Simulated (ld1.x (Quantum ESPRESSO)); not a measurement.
# Cr: generating and testing a TM semilocal potential, part 2 of 2

Task: generate the file, and judge it by its errors in other configurations, its logarithmic derivatives, its ghosts and its cutoff.

ld1.x (Quantum ESPRESSO) 7.5; LDA (PZ), scalar-relativistic. The steps go on from the part before.

## 3. Configuration tests

The input, Cr.test.in:

```
 &input
   title='Cr', zed=24., rel=1, dft='PZ', iswitch=2,
   config='[Ar] 3d5 4s1 4p0'
 /
 &test
   file_pseudo='Cr.pp', nconf=10,
   configts(1)='3s2 3p6 3d5 4s1 4p0',
   configts(2)='3s2 3p6 3d5 4s0 4p0',
   configts(3)='3s2 3p6 3d4 4s0 4p0',
   configts(4)='3s2 3p6 3d3 4s0 4p0',
   configts(5)='3s2 3p6 3d4 4s1 4p1',
   configts(6)='3s2 3p5 3d5 4s1 4p0',
   configts(7)='3s2 3p6 3d5.5 4s0.5 4p0',
   configts(8)='3s2 3p6 3d5 4s0 4p1',
   configts(9)='3s2 3p6 3d5 4s1 4p0', lsdts(9)=1,
   configts(10)='3s2 3p6 3d5 4s0 4p0', lsdts(10)=1
 /
```

Started as:

```bash
$ ld1.x < Cr.test.in > Cr.test.out
```

Cr.test.out, the pseudopotential blocks:

```text
     ---------------------- Testing the pseudopotential ----------------------

     Cr
     scalar relativistic calculation

     atomic number is 24.00   valence charge is 14.00
     dft =PZ   lsd =0 sic =0 latt =0  beta=0.20 tr2=1.0E-14
     mesh =1183 r(mesh) =  99.18097 xmin = -7.00 dx = 0.01250

     n l     nl             e AE (Ry)        e PS (Ry)    De AE-PS (Ry)
     1 0     3S   1( 2.00)       -5.40654       -5.40654       -0.00000
     2 1     3P   1( 6.00)       -3.33304       -3.33312        0.00008
     3 2     3D   1( 5.00)       -0.23010       -0.23009       -0.00002
     2 0     4S   1( 1.00)       -0.30859       -0.34662        0.03804  !
     3 1     4P   1( 0.00)       -0.07955       -0.07979        0.00025

     eps = 2.5E-15  iter = 16

     Etot =   -2096.955018 Ry,   -1048.477509 Ha,  -28530.526465 eV
     Etotps =  -174.561321 Ry,     -87.280660 Ha,   -2375.027760 eV

     Ekin =      86.768716 Ry,      43.384358 Ha,    1180.548520 eV
     Encl =    -425.936847 Ry,    -212.968423 Ha,   -5795.166028 eV
     Ehrt =     147.759184 Ry,      73.879592 Ha,    2010.366117 eV
     Ecxc =     -20.192947 Ry,     -10.096473 Ha,    -274.739034 eV
     (Ecc =      -0.316869 Ry,      -0.158435 Ha,      -4.311228 eV)
     Epseu=      37.040573 Ry,      18.520286 Ha,     503.962665 eV

     ---------------------- End of pseudopotential test ----------------------

     ---------------------- Testing the pseudopotential ----------------------

     Cr
     [...]
     n l     nl             e AE (Ry)        e PS (Ry)    De AE-PS (Ry)
     1 0     3S   1( 2.00)       -5.92655       -5.97167        0.04512  !
     2 1     3P   1( 6.00)       -3.85563       -3.89979        0.04417  !
     3 2     3D   1( 5.00)       -0.74693       -0.78871        0.04178  !
     2 0     4S   1( 0.00)       -0.74880       -0.83936        0.09057  !
     3 1     4P   1( 0.00)       -0.44851       -0.49262        0.04412  !

     eps = 5.6E-15  iter = 19

     Etot =   -2096.430209 Ry,   -1048.215105 Ha,  -28523.386080 eV
     Etotps =  -173.974811 Ry,     -86.987406 Ha,   -2367.047890 eV
     dEtot_ae =       0.524809 Ry
     dEtot_ps =       0.586510 Ry,   Delta E=      -0.061701 Ry

     [...]
     ---------------------- End of pseudopotential test ----------------------

     ---------------------- Testing the pseudopotential ----------------------

     Cr
     [...]
     n l     nl             e AE (Ry)        e PS (Ry)    De AE-PS (Ry)
     1 0     3S   1( 2.00)       -6.96656       -7.02488        0.05832  !
     2 1     3P   1( 6.00)       -4.88315       -4.93905        0.05591  !
     3 2     3D   1( 4.00)       -1.70088       -1.75486        0.05398  !
     2 0     4S   1( 0.00)       -1.37919       -1.52697        0.14778  !
     3 1     4P   1( 0.00)       -0.98866       -1.06633        0.07767  !

     eps = 7.1E-15  iter = 22

     Etot =   -2095.229013 Ry,   -1047.614506 Ha,  -28507.042973 eV
     Etotps =  -172.724758 Ry,     -86.362379 Ha,   -2350.040054 eV
     dEtot_ae =       1.726005 Ry
     dEtot_ps =       1.836563 Ry,   Delta E=      -0.110558 Ry

     [...]
     ---------------------- End of pseudopotential test ----------------------

     ---------------------- Testing the pseudopotential ----------------------

     Cr
     [...]
     n l     nl             e AE (Ry)        e PS (Ry)    De AE-PS (Ry)
     1 0     3S   1( 2.00)       -8.25534       -8.32108        0.06573  !
     2 1     3P   1( 6.00)       -6.15181       -6.21127        0.05947  !
     3 2     3D   1( 3.00)       -2.89523       -2.95194        0.05671  !
     2 0     4S   1( 0.00)       -2.12846       -2.34593        0.21748  !
     3 1     4P   1( 0.00)       -1.65555       -1.75978        0.10422  !

     eps = 8.6E-15  iter = 21

     Etot =   -2092.948658 Ry,   -1046.474329 Ha,  -28476.017156 eV
     Etotps =  -170.388383 Ry,     -85.194192 Ha,   -2318.252053 eV
     dEtot_ae =       4.006360 Ry
     dEtot_ps =       4.172937 Ry,   Delta E=      -0.166577 Ry

     [...]
     ---------------------- End of pseudopotential test ----------------------

     ---------------------- Testing the pseudopotential ----------------------

     Cr
     [...]
     n l     nl             e AE (Ry)        e PS (Ry)    De AE-PS (Ry)
     1 0     3S   1( 2.00)       -5.80892       -5.80342       -0.00550  !
     2 1     3P   1( 6.00)       -3.72531       -3.71950       -0.00580  !
     3 2     3D   1( 4.00)       -0.56318       -0.55727       -0.00591  !
     2 0     4S   1( 1.00)       -0.44106       -0.49167        0.05061  !
     3 1     4P   1( 1.00)       -0.16360       -0.15939       -0.00421

     eps = 8.4E-15  iter = 21

     Etot =   -2096.689536 Ry,   -1048.344768 Ha,  -28526.914408 eV
     Etotps =  -174.296357 Ry,     -87.148178 Ha,   -2371.422743 eV
     dEtot_ae =       0.265481 Ry
     dEtot_ps =       0.264964 Ry,   Delta E=       0.000517 Ry

     [...]
     ---------------------- End of pseudopotential test ----------------------

     ---------------------- Testing the pseudopotential ----------------------

     Cr
     [...]
     n l     nl             e AE (Ry)        e PS (Ry)    De AE-PS (Ry)
     1 0     3S   1( 2.00)       -6.37931       -6.38051        0.00120
     2 1     3P   1( 5.00)       -4.29264       -4.29166       -0.00098
     3 2     3D   1( 5.00)       -1.10394       -1.10866        0.00472
     2 0     4S   1( 1.00)       -0.87030       -0.94845        0.07815  !
     3 1     4P   1( 0.00)       -0.53671       -0.55234        0.01563  !

     eps = 6.3E-15  iter = 17

     Etot =   -2093.172110 Ry,   -1046.586055 Ha,  -28479.057385 eV
     Etotps =  -170.776569 Ry,     -85.388284 Ha,   -2323.533589 eV
     dEtot_ae =       3.782908 Ry
     dEtot_ps =       3.784752 Ry,   Delta E=      -0.001844 Ry

     [...]
     ---------------------- End of pseudopotential test ----------------------

     ---------------------- Testing the pseudopotential ----------------------

     Cr
     [...]
     n l     nl             e AE (Ry)        e PS (Ry)    De AE-PS (Ry)
     1 0     3S   1( 2.00)       -5.30836       -5.31804        0.00968  !
     2 1     3P   1( 6.00)       -3.23824       -3.24769        0.00945  !
     3 2     3D   1( 5.50)       -0.15752       -0.16616        0.00864  !
     2 0     4S   1( 0.50)       -0.28707       -0.32770        0.04063  !
     3 1     4P   1( 0.00)       -0.07073       -0.07446        0.00373

     eps = 1.9E-15  iter = 18

     Etot =   -2096.902287 Ry,   -1048.451143 Ha,  -28529.809022 eV
     Etotps =  -174.491196 Ry,     -87.245598 Ha,   -2374.073667 eV
     dEtot_ae =       0.052731 Ry
     dEtot_ps =       0.070125 Ry,   Delta E=      -0.017394 Ry

     [...]
     ---------------------- End of pseudopotential test ----------------------

     ---------------------- Testing the pseudopotential ----------------------

     Cr
     [...]
     n l     nl             e AE (Ry)        e PS (Ry)    De AE-PS (Ry)
     1 0     3S   1( 2.00)       -5.50935       -5.52876        0.01941  !
     2 1     3P   1( 6.00)       -3.43681       -3.45554        0.01872  !
     3 2     3D   1( 5.00)       -0.32981       -0.34640        0.01659  !
     2 0     4S   1( 0.00)       -0.37890       -0.43006        0.05116  !
     3 1     4P   1( 1.00)       -0.13573       -0.13840        0.00267

     eps = 1.2E-15  iter = 22

     Etot =   -2096.719564 Ry,   -1048.359782 Ha,  -28527.322957 eV
     Etotps =  -174.282393 Ry,     -87.141197 Ha,   -2371.232761 eV
     dEtot_ae =       0.235453 Ry
     dEtot_ps =       0.278927 Ry,   Delta E=      -0.043474 Ry

     [...]
     ---------------------- End of pseudopotential test ----------------------

     ---------------------- Testing the pseudopotential ----------------------

     Cr
     [...]
     n l     nl             e AE (Ry)        e PS (Ry)    De AE-PS (Ry)
     1 0     3S   1( 1.00)       -5.46263       -5.46536        0.00273
     2 1     3P   1( 3.00)       -3.38889       -3.39225        0.00336
     3 2     3D   1( 5.00)       -0.28428       -0.28227       -0.00201
     2 0     4S   1( 1.00)       -0.34128       -0.37559        0.03432  !
     3 1     4P   1( 0.00)       -0.09581       -0.09248       -0.00334
     1 0     3S   2( 1.00)       -5.16336       -5.12160       -0.04176  !
     2 1     3P   2( 3.00)       -3.09374       -3.05661       -0.03714  !
     3 2     3D   2( 0.00)       -0.01737       -0.01496       -0.00241
     2 0     4S   2( 0.00)       -0.17615       -0.22899        0.05284  !
     3 1     4P   2( 0.00)       -0.01194       -0.01552        0.00358

     eps = 1.8E-15  iter = 18

     Etot =   -2097.316373 Ry,   -1048.658186 Ha,  -28535.442951 eV
     Etotps =  -174.939929 Ry,     -87.469964 Ha,   -2380.178983 eV
     dEtot_ae =      -0.361355 Ry
     dEtot_ps =      -0.378608 Ry,   Delta E=       0.017253 Ry

     [...]
     ---------------------- End of pseudopotential test ----------------------

     ---------------------- Testing the pseudopotential ----------------------

     Cr
     [...]
     n l     nl             e AE (Ry)        e PS (Ry)    De AE-PS (Ry)
     1 0     3S   1( 1.00)       -6.00051       -6.04845        0.04795  !
     2 1     3P   1( 3.00)       -3.92903       -3.97713        0.04810  !
     3 2     3D   1( 5.00)       -0.81508       -0.85515        0.04008  !
     2 0     4S   1( 0.00)       -0.78081       -0.86810        0.08729  !
     3 1     4P   1( 0.00)       -0.46685       -0.50717        0.04032  !
     1 0     3S   2( 1.00)       -5.69465       -5.69971        0.00505  !
     2 1     3P   2( 3.00)       -3.62875       -3.63658        0.00783  !
     3 2     3D   2( 0.00)       -0.54911       -0.58014        0.03103  !
     2 0     4S   2( 0.00)       -0.64422       -0.75664        0.11241  !
     3 1     4P   2( 0.00)       -0.37645       -0.45002        0.07357  !

     eps = 4.5E-15  iter = 20

     Etot =   -2096.757680 Ry,   -1048.378840 Ha,  -28527.841550 eV
     Etotps =  -174.323410 Ry,     -87.161705 Ha,   -2371.790820 eV
     dEtot_ae =       0.197338 Ry
     dEtot_ps =       0.237911 Ry,   Delta E=      -0.040573 Ry

     [...]
     ---------------------- End of pseudopotential test ----------------------
```

The tests as a table, with energies relative to 3s2 3p6 3d5 4s1 4p0. Spin-polarised rows fill open shells by Hund's rule and count from the unpolarised reference.

```csv
valence configuration,charge,ΔE all-electron (eV),error AE − PS (meV)
3s2 3p6 3d5 4s0 4p0,+1,7.140,-839
3s2 3p6 3d4 4s0 4p0,+2,23.483,-1504
3s2 3p6 3d3 4s0 4p0,+3,54.509,-2266
3s2 3p6 3d4 4s1 4p1,0,3.612,+7.0
3s2 3p5 3d5 4s1 4p0,+1,51.469,-25
3s2 3p6 3d5.5 4s0.5 4p0,0,0.717,-237
3s2 3p6 3d5 4s0 4p1,0,3.204,-591
3s2 3p6 3d5 4s1 4p0 (spin-polarised),0,-4.916,+235
3s2 3p6 3d5 4s0 4p0 (spin-polarised),+1,2.685,-552
```

## 4. Scattering by logarithmic derivatives

Taken from the files of the generation run. The phase is arctan(r·u′/u) with u = r·R, unwrapped, with energies in Ry. A pole is an energy at which the radial function vanishes at the test radius. The pseudo phase is shifted by a multiple of π to meet the all-electron one at the reference energy. Levels narrower than the energy grid can be missing from the poles. The last column is the largest difference on the grid between −1 and +1 Ry.

```tsv
channel	radius (bohr)	reference (Ry)	poles AE	poles PS	window around the reference with phases within 0.05 rad (Ry)	largest difference near zero (rad)
s	1.55	-5.41	-4.54	-4.57	below -0.7	0.146
p	1.55	-3.33	-2.22	-2.23	below 4.8	0.002
d	1.55	-0.23	1.36	1.38	the whole range	0.002
```

Phases (rad) along the scan:

```
E (Ry)    s AE    s PS    d AE    d PS
 -7.00   1.037   1.025   1.324   1.325
 -6.48   0.760   0.741   1.314   1.314
 -5.96  -0.234  -0.253   1.302   1.302
 -5.44  -1.209  -1.209   1.288   1.288
 -4.92  -1.482  -1.484   1.271   1.272
 -4.40  -1.595  -1.600   1.251   1.251
 -3.88  -1.659  -1.667   1.226   1.226
 -3.36  -1.703  -1.714   1.193   1.194
 -2.84  -1.738  -1.754   1.148   1.149
 -2.32  -1.769  -1.789   1.082   1.083
 -1.80  -1.798  -1.825   0.974   0.975
 -1.28  -1.828  -1.864   0.763   0.765
 -0.76  -1.859  -1.908   0.259   0.261
 -0.24  -1.894  -1.962  -0.658  -0.658
  0.28  -1.934  -2.032  -1.210  -1.209
  0.80  -1.983  -2.129  -1.441  -1.439
  1.32  -2.043  -2.273  -1.563  -1.560
  1.84  -2.123  -2.500  -1.643  -1.639
  2.36  -2.231  -2.866  -1.704  -1.698
  2.88  -2.384  -3.358  -1.758  -1.750
  3.40  -2.607  -3.802  -1.810  -1.799
  3.92  -2.923  -4.094  -1.865  -1.850
  4.44  -3.308  -4.274  -1.929  -1.907
  4.96  -3.669  -4.390  -2.010  -1.976
```

## 5. Plane-wave convergence, by spherical Bessel functions

This step uses the generator's waves and projectors in a separate script. Basis: spherical Bessel functions vanishing at 20 bohr, q² up to the cutoff; potential fixed at the reference.

All-electron valence levels (Ry): 3s -5.4065, 4s -0.3086, 3p -3.3330, 4p -0.0795, 3d -0.2301. The lowest levels of each channel (Ry) by cutoff; the last column sums, over occupied levels, occupation times the distance from the level at 400 Ry. A positive value at high cutoff is not a bound level.

```
cutoff (Ry)     s #1     s #2     p #1     p #2     d #1  Σ f·Δε (mRy)
          8  -5.1252  -0.2834  -1.4869  -0.0239   0.0423       13065.4
         21  -5.3623  -0.3445  -2.9542  -0.0661   0.0411        3720.9
         45  -5.4036  -0.3459  -3.3217  -0.0794   0.0362        1407.0
         90  -5.4063  -0.3466  -3.3295  -0.0796  -0.1543         401.7
        160  -5.4065  -0.3466  -3.3329  -0.0798  -0.2299           3.1
        230  -5.4065  -0.3466  -3.3331  -0.0798  -0.2301           0.4
        300  -5.4065  -0.3466  -3.3331  -0.0798  -0.2302           0.1
        400  -5.4065  -0.3466  -3.3331  -0.0798  -0.2302           0.0
```

The sum stays within 10 mRy from 160 Ry and within 1 mRy from 230 Ry. The sum leaves out empty levels, which can need more. Ghost test: no level below the all-electron spectrum of its channel (s, p, d tested).

## 6. Outcome

What follows sums up all 2 parts.

```
                                                quantity                               value
               cutoffs for 10 and 1 mRy, occupied levels                   160 Ry and 230 Ry
                                            bound ghosts                          none found
                       largest miss of a reference level                        518 meV (4s)
         largest test error (AE − PS), unpolarised tests  -2266 meV, for 3s2 3p6 3d3 4s0 4p0
largest phase difference near zero energy, channels read                           0.146 rad
```

**Reading.** Already in the reference configuration the 4s level is off by 518 meV; it has no partial wave or projector of its own. By total energies transferability is poor: the largest error is 2266 meV on 54.5 eV, for 3s2 3p6 3d3 4s0 4p0. That test lies far up in energy; among those under 40 eV, nearer to bonding, the largest error is 1504 meV. By its cutoff, 160 Ry for the looser tolerance, it is very hard. The slowest occupied level is 3d: taken alone it needs 160 Ry to come within 1 mRy, against 110 Ry for 3p. It is free of bound ghosts as far as tested. Near zero energy the largest phase difference among the channels read is 0.15 rad, in the s channel.

The calculation behind this took 1.4 s of wall time on one thread (processor not recorded).
